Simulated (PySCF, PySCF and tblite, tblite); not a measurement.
# C₃H₆SSe: telling isomers apart by computed NMR, part 4 of 4

PySCF and tblite. Atoms count from 0. The steps go on from the part before.

### 16 Shieldings, isomer A, conformer 1: OPBE/aug-cc-pVDZ

The job: settings as JSON, then the geometry in Å.

```
{"job": {"xc": "OPBE", "basis": "aug-cc-pVDZ", "scf": {"damp": 0.3}, "kind": "nmr", "pop": false}, "charge": 0, "multiplicity": 1}
Se     1.948049     0.928887    -0.462404
C      0.054545     0.588074    -0.185400
C     -0.573981    -0.559414    -0.981166
S     -1.451792    -1.187120     0.490806
C     -0.373480     0.102186     1.202304
H      2.377547    -0.407150    -0.097687
H     -0.428994     1.536136    -0.428279
H      0.151370    -1.277624    -1.365354
H     -1.234426    -0.244033    -1.790285
H      0.441227    -0.321280     1.790942
H     -0.904641     0.844007     1.800561
```

Output:

```text
damping 0.30 in the first 6 cycles
final grid: 90680 points
cycle   1  E = -2918.2411085439  dE = -4.024e-01  |g| = 2.845e-01  |ddm| = 7.872e+00
cycle   2  E = -2918.2550135327  dE = -1.390e-02  |g| = 2.324e-01  |ddm| = 1.453e+00
cycle   3  E = -2918.2514163159  dE =  3.597e-03  |g| = 2.547e-01  |ddm| = 1.087e+00
cycle   4  E = -2918.2422717514  dE =  9.145e-03  |g| = 3.100e-01  |ddm| = 1.161e+00
cycle   5  E = -2918.2270170976  dE =  1.525e-02  |g| = 3.892e-01  |ddm| = 1.457e+00
cycle   6  E = -2918.0593641964  dE =  1.677e-01  |g| = 8.498e-01  |ddm| = 2.485e+00
cycle   7  E = -2917.2271012643  dE =  8.323e-01  |g| = 1.941e+00  |ddm| = 6.126e+00
cycle   8  E = -2918.2675820441  dE = -1.040e+00  |g| = 8.402e-02  |ddm| = 4.482e+00
cycle   9  E = -2918.2686727993  dE = -1.091e-03  |g| = 6.097e-02  |ddm| = 2.661e-01
cycle  10  E = -2918.2696908640  dE = -1.018e-03  |g| = 7.199e-03  |ddm| = 1.235e-01
cycle  11  E = -2918.2697045713  dE = -1.371e-05  |g| = 1.870e-03  |ddm| = 2.322e-02
cycle  12  E = -2918.2697054938  dE = -9.226e-07  |g| = 5.206e-04  |ddm| = 6.285e-03
cycle  13  E = -2918.2697055913  dE = -9.746e-08  |g| = 1.615e-04  |ddm| = 2.007e-03
cycle  14  E = -2918.2697055996  dE = -8.286e-09  |g| = 3.826e-05  |ddm| = 5.516e-04
cycle  15  E = -2918.2697056001  dE = -4.870e-10  |g| = 9.531e-06  |ddm| = 1.455e-04
converged SCF energy = -2918.2697056001

GIAO shielding tensors (ppm)
atom      isotropic    diamagn.    paramagn.     s11        s22        s33       span
  0 Se    1723.881    2986.261   -1262.380   1371.919   1594.819   2204.904    832.985
  1 C      153.778     237.673     -83.895    123.996    165.634    171.705     47.710
  2 C      152.384     230.309     -77.925    130.891    138.699    187.562     56.671
  3 S      622.665    1049.017    -426.352    421.996    543.218    902.781    480.785
  4 C      152.387     230.308     -77.922    130.895    138.699    187.566     56.671
  5 H       29.162      25.069       4.093     21.221     27.538     38.726     17.506
  6 H       27.453      32.659      -5.207     23.558     27.226     31.574      8.017
  7 H       28.014      30.591      -2.577     24.452     28.673     30.918      6.466
  8 H       27.823      31.786      -3.963     24.349     26.376     32.744      8.395
  9 H       28.014      30.589      -2.575     24.452     28.672     30.917      6.465
 10 H       27.823      31.779      -3.956     24.349     26.376     32.744      8.395
```

Wall time 28 s (1 thread of Arm Neoverse V2, shared host).

This run: HOMO -5.32 eV, LUMO -1.04 eV; dipole 0.58 D.

### 17 Single-point energy, isomer A, conformer 1: HSE06/cc-pVDZ

Changed since step 16:

```diff
@@ -1,2 +1,2 @@
-{"job": {"xc": "OPBE", "basis": "aug-cc-pVDZ", "scf": {"damp": 0.3}, "kind": "nmr", "pop": false}, "charge": 0, "multiplicity": 1}
+{"job": {"xc": "HSE06", "basis": "cc-pVDZ", "kind": "sp"}, "charge": 0, "multiplicity": 1}
 Se     1.948049     0.928887    -0.462404
```

Output:

```text
coarse grid: 44024 points
cycle   1  E = -2917.0582736607  dE = -2.851e-01  |g| = 2.016e-01  |ddm| = 5.929e+00
cycle   2  E = -2917.0635411792  dE = -5.268e-03  |g| = 1.772e-01  |ddm| = 1.055e+00
cycle   3  E = -2917.0722715380  dE = -8.730e-03  |g| = 4.537e-02  |ddm| = 4.500e-01
cycle   4  E = -2917.0727271858  dE = -4.556e-04  |g| = 2.155e-02  |ddm| = 1.021e-01
cycle   5  E = -2917.0728549361  dE = -1.278e-04  |g| = 3.774e-03  |ddm| = 4.150e-02
cycle   6  E = -2917.0728583897  dE = -3.454e-06  |g| = 1.015e-03  |ddm| = 7.529e-03
final grid: 90680 points
cycle   7  E = -2917.0727661313  dE =  2.232e-07  |g| = 1.415e-03  |ddm| = 5.214e-03
cycle   8  E = -2917.0727655268  dE =  6.045e-07  |g| = 2.105e-03  |ddm| = 5.454e-03
cycle   9  E = -2917.0727666658  dE = -1.139e-06  |g| = 1.805e-04  |ddm| = 3.231e-03
cycle  10  E = -2917.0727666748  dE = -9.069e-09  |g| = 3.108e-05  |ddm| = 3.638e-04
cycle  11  E = -2917.0727666751  dE = -2.433e-10  |g| = 4.322e-06  |ddm| = 6.088e-05
converged SCF energy = -2917.0727666751
```

Run time: 11 s. Hardware: 1 thread of Arm Neoverse V2, shared host.

In short: HOMO -6.01 eV, LUMO -0.15 eV; dipole 0.52 D.

### 18 Shieldings, isomer A, conformer 2: OPBE/aug-cc-pVDZ

The job: settings as JSON, then the geometry in Å.

```
{"job": {"xc": "OPBE", "basis": "aug-cc-pVDZ", "scf": {"damp": 0.3}, "kind": "nmr", "pop": false}, "charge": 0, "multiplicity": 1}
Se     1.314416    -1.454871    -0.815480
C      0.243697    -0.239686     0.273759
C      0.184788     1.218432    -0.194934
S     -1.639988     1.219697    -0.187235
C     -1.251203    -0.533168     0.141671
H      2.583547    -1.110872    -0.203023
H      0.565628    -0.302548     1.314772
H      0.595245     1.371750    -1.193490
H      0.628845     1.936057     0.496513
H     -1.501136    -1.174985    -0.704029
H     -1.718415    -0.927136     1.045511
```

Output:

```text
damping 0.30 in the first 6 cycles
final grid: 90680 points
cycle   1  E = -2918.2388154325  dE = -4.023e-01  |g| = 2.861e-01  |ddm| = 7.932e+00
cycle   2  E = -2918.2519649147  dE = -1.315e-02  |g| = 2.399e-01  |ddm| = 1.422e+00
cycle   3  E = -2918.2482813731  dE =  3.684e-03  |g| = 2.619e-01  |ddm| = 1.061e+00
cycle   4  E = -2918.2390190108  dE =  9.262e-03  |g| = 3.164e-01  |ddm| = 1.122e+00
cycle   5  E = -2918.2233082538  dE =  1.571e-02  |g| = 3.960e-01  |ddm| = 1.406e+00
cycle   6  E = -2918.0488848576  dE =  1.744e-01  |g| = 8.653e-01  |ddm| = 2.408e+00
cycle   7  E = -2917.1937673330  dE =  8.551e-01  |g| = 1.962e+00  |ddm| = 5.798e+00
cycle   8  E = -2918.2654477922  dE = -1.072e+00  |g| = 8.620e-02  |ddm| = 4.210e+00
cycle   9  E = -2918.2663335268  dE = -8.857e-04  |g| = 7.002e-02  |ddm| = 2.857e-01
cycle  10  E = -2918.2676742379  dE = -1.341e-03  |g| = 7.566e-03  |ddm| = 1.423e-01
cycle  11  E = -2918.2676888869  dE = -1.465e-05  |g| = 2.460e-03  |ddm| = 2.429e-02
cycle  12  E = -2918.2676904629  dE = -1.576e-06  |g| = 8.750e-04  |ddm| = 7.671e-03
cycle  13  E = -2918.2676906890  dE = -2.260e-07  |g| = 2.594e-04  |ddm| = 2.264e-03
cycle  14  E = -2918.2676907065  dE = -1.752e-08  |g| = 8.007e-05  |ddm| = 7.247e-04
cycle  15  E = -2918.2676907086  dE = -2.111e-09  |g| = 1.496e-05  |ddm| = 2.238e-04
cycle  16  E = -2918.2676907087  dE = -9.186e-11  |g| = 3.593e-06  |ddm| = 6.027e-05
converged SCF energy = -2918.2676907087

GIAO shielding tensors (ppm)
atom      isotropic    diamagn.    paramagn.     s11        s22        s33       span
  0 Se    1837.368    2986.389   -1149.021   1342.974   1756.797   2412.334   1069.360
  1 C      156.749     235.104     -78.355    127.808    169.120    173.319     45.510
  2 C      153.041     229.102     -76.062    130.007    142.387    186.727     56.720
  3 S      607.846    1049.188    -441.343    404.622    508.522    910.393    505.771
  4 C      159.903     231.284     -71.381    142.374    145.583    191.753     49.379
  5 H       29.002      24.264       4.738     20.055     25.480     41.471     21.415
  6 H       26.850      31.783      -4.933     21.896     27.455     31.198      9.302
  7 H       27.866      30.798      -2.932     24.510     28.173     30.915      6.405
  8 H       27.933      31.362      -3.430     24.498     26.627     32.673      8.175
  9 H       28.248      30.797      -2.549     24.522     28.800     31.421      6.900
 10 H       28.031      31.502      -3.471     24.276     26.412     33.405      9.129
```

It took 30 s on 1 thread of Arm Neoverse V2, shared host.

In short: HOMO -5.31 eV, LUMO -1.19 eV; dipole 1.58 D.

### 19 Single-point energy, isomer A, conformer 2: HSE06/cc-pVDZ

Changed since step 18:

```diff
@@ -1,2 +1,2 @@
-{"job": {"xc": "OPBE", "basis": "aug-cc-pVDZ", "scf": {"damp": 0.3}, "kind": "nmr", "pop": false}, "charge": 0, "multiplicity": 1}
+{"job": {"xc": "HSE06", "basis": "cc-pVDZ", "kind": "sp"}, "charge": 0, "multiplicity": 1}
 Se     1.314416    -1.454871    -0.815480
```

Output:

```text
coarse grid: 44024 points
cycle   1  E = -2917.0560256713  dE = -2.860e-01  |g| = 2.042e-01  |ddm| = 5.939e+00
cycle   2  E = -2917.0600152619  dE = -3.990e-03  |g| = 1.921e-01  |ddm| = 1.070e+00
cycle   3  E = -2917.0703709083  dE = -1.036e-02  |g| = 4.517e-02  |ddm| = 4.658e-01
cycle   4  E = -2917.0708154396  dE = -4.445e-04  |g| = 2.154e-02  |ddm| = 9.962e-02
cycle   5  E = -2917.0709423732  dE = -1.269e-04  |g| = 4.718e-03  |ddm| = 4.319e-02
cycle   6  E = -2917.0709481488  dE = -5.776e-06  |g| = 1.102e-03  |ddm| = 9.039e-03
final grid: 90680 points
cycle   7  E = -2917.0708619549  dE =  3.766e-07  |g| = 1.666e-03  |ddm| = 5.405e-03
cycle   8  E = -2917.0708609823  dE =  9.726e-07  |g| = 2.562e-03  |ddm| = 6.508e-03
cycle   9  E = -2917.0708627037  dE = -1.721e-06  |g| = 1.856e-04  |ddm| = 3.960e-03
cycle  10  E = -2917.0708627133  dE = -9.567e-09  |g| = 3.563e-05  |ddm| = 3.612e-04
cycle  11  E = -2917.0708627136  dE = -3.197e-10  |g| = 3.191e-06  |ddm| = 7.163e-05
converged SCF energy = -2917.0708627136
```

Run time: 10 s. Hardware: 1 thread of Arm Neoverse V2, shared host.

This run: HOMO -5.98 eV, LUMO -0.34 eV; dipole 1.68 D.

### 20 Averages, isomer A: properties at OPBE/aug-cc-pVDZ

The job: settings as JSON, then the geometry in Å.

```
{"job": {"study": "conf", "smiles": "[SeH]C1CSC1", "search": {"seed": 9465, "n_embed": 60, "ff_keep": 14, "window": 2.5, "nmax": 6, "temps": [250, 298.15, 350], "t_ref": 298.15, "order": 0.0005}, "level": {"nmr": {"xc": "OPBE", "basis": "aug-cc-pVDZ", "scf": {"damp": 0.3}}, "sp": {"xc": "HSE06", "basis": "cc-pVDZ"}, "alter": {"geometry": "GFN1-xTB"}, "change": "OPBE/aug-cc-pVDZ; energies HSE06/cc-pVDZ; damp 0.3; GFN1-xTB geometries"}, "kind": "conf"}, "charge": 0, "multiplicity": 1}
Se     1.948049     0.928887    -0.462404
C      0.054545     0.588074    -0.185400
C     -0.573981    -0.559414    -0.981166
S     -1.451792    -1.187120     0.490806
C     -0.373480     0.102186     1.202304
H      2.377547    -0.407150    -0.097687
H     -0.428994     1.536136    -0.428279
H      0.151370    -1.277624    -1.365354
H     -1.234426    -0.244033    -1.790285
H      0.441227    -0.321280     1.790942
H     -0.904641     0.844007     1.800561
```

Output:

```text
conformer  sym    E(xTB)   E(DFT)   G(298.15 K)  weight  dipole/D
    1     Cs      0.000    0.000    0.000   0.7129    0.517
    2     C1      1.196    1.243    0.539   0.2871    1.678

mean shielding (ppm) by class
class atoms           250 K   298.15 K      350 K
  0 Se 0           1748.548   1756.459   1763.434
  1 C  1            154.424    154.631    154.814
  2 C  2,4          153.274    153.558     153.81
  3 S  3            619.444    618.411      617.5
  4 H  5             29.127     29.116     29.106
  5 H  6             27.322      27.28     27.243
  6 H  7,9           28.023     28.026     28.029
  7 H  8,10          27.857     27.868     27.878
```

Wall time 79 s (1 thread of Arm Neoverse V2, shared host). This counts the runs that the step sums up.

Against the first level, at 298 K (shieldings, ppm; largest changes first):

| atoms | WP04/pcSseg-1 in cyclohexane | OPBE/aug-cc-pVDZ | change |
| --- | --- | --- | --- |
| Se0 | 1431 | 1756 | +325 |
| S3 | 454 | 618 | +164 |
| C1 | 125.2 | 154.6 | +29.5 |
| C2, C4 | 128.3 | 153.6 | +25.3 |
| H8, H10 | 28.79 | 27.87 | -0.92 |
| H5 | 29.91 | 29.12 | -0.79 |
| H6 | 27.81 | 27.28 | -0.53 |
| H7, H9 | 28.41 | 28.03 | -0.39 |

Weights: from r2SCAN/def2-TZVP in cyclohexane energies 1: 73 %, 2: 27 %; from HSE06/cc-pVDZ energies 1: 71 %, 2: 29 % (with a dispersion term where the level has one and the same thermal terms, so they don't follow from the SCF energies alone). Times: 57 s and 79 s.

### 21 Which isomer fits the signals?

The job: settings as JSON, then the geometry in Å.

```
{"job": {"study": "set", "relation": "regioisomers", "members": [{"smiles": "[SeH:1][CH:2]1[CH2:3][S:4][CH2:5]1"}, {"smiles": "[SeH:1][C@@H:2]1[CH2:3][CH2:4][S:5]1"}], "charge": 0, "search": {"seed": 9465, "n_embed": 60, "ff_keep": 14, "window": 2.5, "nmax": 6, "temps": [250, 298.15, 350], "t_ref": 298.15, "order": 0.0005}, "level": {"nmr": {"xc": "WP04", "basis": "pcSseg-1", "solvent": "cyclohexane"}, "sp": {"xc": "r2SCAN", "basis": "def2-TZVP", "solvent": "cyclohexane"}}, "dp4": {"C": [2.5, 10], "H": [0.12, 10]}, "second_levels": [{"nmr": {"xc": "OPBE", "basis": "aug-cc-pVDZ", "scf": {"damp": 0.3}}, "wide": true, "sp": {"xc": "HSE06", "basis": "cc-pVDZ"}, "alter": {"geometry": "GFN1-xTB"}, "change": "OPBE/aug-cc-pVDZ; energies HSE06/cc-pVDZ; damp 0.3; GFN1-xTB geometries"}], "kind": "set"}, "charge": 0, "multiplicity": 1}
Se     1.937773     1.000662    -0.488182
C      0.022759     0.607015    -0.190588
C     -0.562793    -0.560479    -0.974433
S     -1.602921    -1.034298     0.458946
C     -0.358642     0.094878     1.192230
H      2.383698    -0.322986    -0.104026
H     -0.489976     1.542536    -0.425766
H      0.154349    -1.352295    -1.190597
H     -1.129060    -0.311618    -1.867991
H      0.425216    -0.483695     1.681191
H     -0.774978     0.822950     1.883252
```

Output:

```text
isomer  G rel   conformers  SMILES
A     0.000      2   [SeH]C1CSC1
B     1.264      3   [SeH][C@@H]1CCS1

signals of isomer A at the second level: probabilities [1.0, 0.0]
```

The 2 candidates (regioisomers), with energies and dipoles from their ensembles above, at 298 K; shieldings at WP04/pcSseg-1 in cyclohexane:

| isomer | SMILES | conformers | ΔE | ΔG | μ rms (D) |
| --- | --- | --- | --- | --- | --- |
| A | [SeH]C1CSC1 | 2 | 0.00 | 0.00 | 0.75 |
| B | [SeH][C@@H]1CCS1 | 3 | 1.79 | 1.26 | 2.68 |

Energies in kcal/mol.

The signals of isomer A, computed at a second level (OPBE/aug-cc-pVDZ on GFN1-xTB geometries), stand in for a spectrum. The test takes 3 C values, 5 H values (hydrogens on carbon alone). Each candidate's shieldings are matched to them as sorted lists by a straight-line fit, or by a shift alone where signals are few or close (slope 1; a small slope inflates the errors), and the errors are weighed by Student-t tails (C: width 2.5 ppm, H: width 0.12 ppm).

| candidate | C slope | C mean error | C largest | H slope | H mean error | H largest | P(C) | P(H) | P(all) |
| --- | --- | --- | --- | --- | --- | --- | --- | --- | --- |
| A | 1.00 | 1.1 | 1.7 | 1.26 | 0.06 | 0.08 | 100.0 | 85.7 | 100.0 |
| B | 1.00 | 12.3 | 18.4 | 2.77 | 0.10 | 0.16 | 0.0 | 14.3 | 0.0 |

Errors in ppm, probabilities in per cent.

### 22 Results

What follows sums up all 4 parts.

| quantity | value |
| --- | --- |
| conformers, isomer A | 2; the first in weight is no. 1 (Cs), 73 % at 298 K |
| root-mean-square dipole, isomer A | 0.75 D |
| averaged 13C shifts, isomer A (WP04/pcSseg-1 in cyclohexane) | 50.3, 47.1 ppm |
| averaged 1H shifts, isomer A (WP04/pcSseg-1 in cyclohexane) | 4.18, 3.58, 3.20, 2.08 ppm |
| conformers, isomer B | 3; the first in weight is no. 3 (C1), 41 % at 298 K |
| root-mean-square dipole, isomer B | 2.68 D |
| averaged 13C shifts, isomer B (WP04/pcSseg-1 in cyclohexane) | 66.3, 43.4, 32.9 ppm |
| averaged 1H shifts, isomer B (WP04/pcSseg-1 in cyclohexane) | 4.89, 3.84, 3.62, 2.86, 2.54, 2.51 ppm |
| lowest in free energy | isomer A |
| signals of A (OPBE/aug-cc-pVDZ on GFN1-xTB geometries) | best fit A, 100 % |

In words: At 298 K conformer 1 holds 73 % of the ensemble for isomer A (80 % at 250 K, 67 % at 350 K). Among conformers of isomer A over 5 %, H6 differs by 0.72 ppm, while the average moves by 0.09 ppm from 250 to 350 K. Protons on O, N, S or Se exchange and bind to solvent, so their values hold for the lone molecule only. Spin-orbit coupling is left out, which matters at and beside the heavy atoms. At 298 K conformer 3 holds 41 % of the ensemble for isomer B (42 % at 250 K, 41 % at 350 K). It is not the lowest in DFT energy (no. 1 is): thermal terms favour it. Among conformers of isomer B over 5 %, C2 differs by 8.3 ppm, while the average moves by 0.2 ppm from 250 to 350 K. Between WP04/pcSseg-1 in cyclohexane and OPBE/aug-cc-pVDZ, Se0 of isomer A changes most, by 325 ppm of raw shielding (the geometries differ too); the energies behind both averages, dispersion terms included where typed, rank the same conformer first. The test names the right isomer, A, with 100 %. The stand-in spectrum is computed, so it shares conformers and some errors with the candidates; a measured one would test harder.
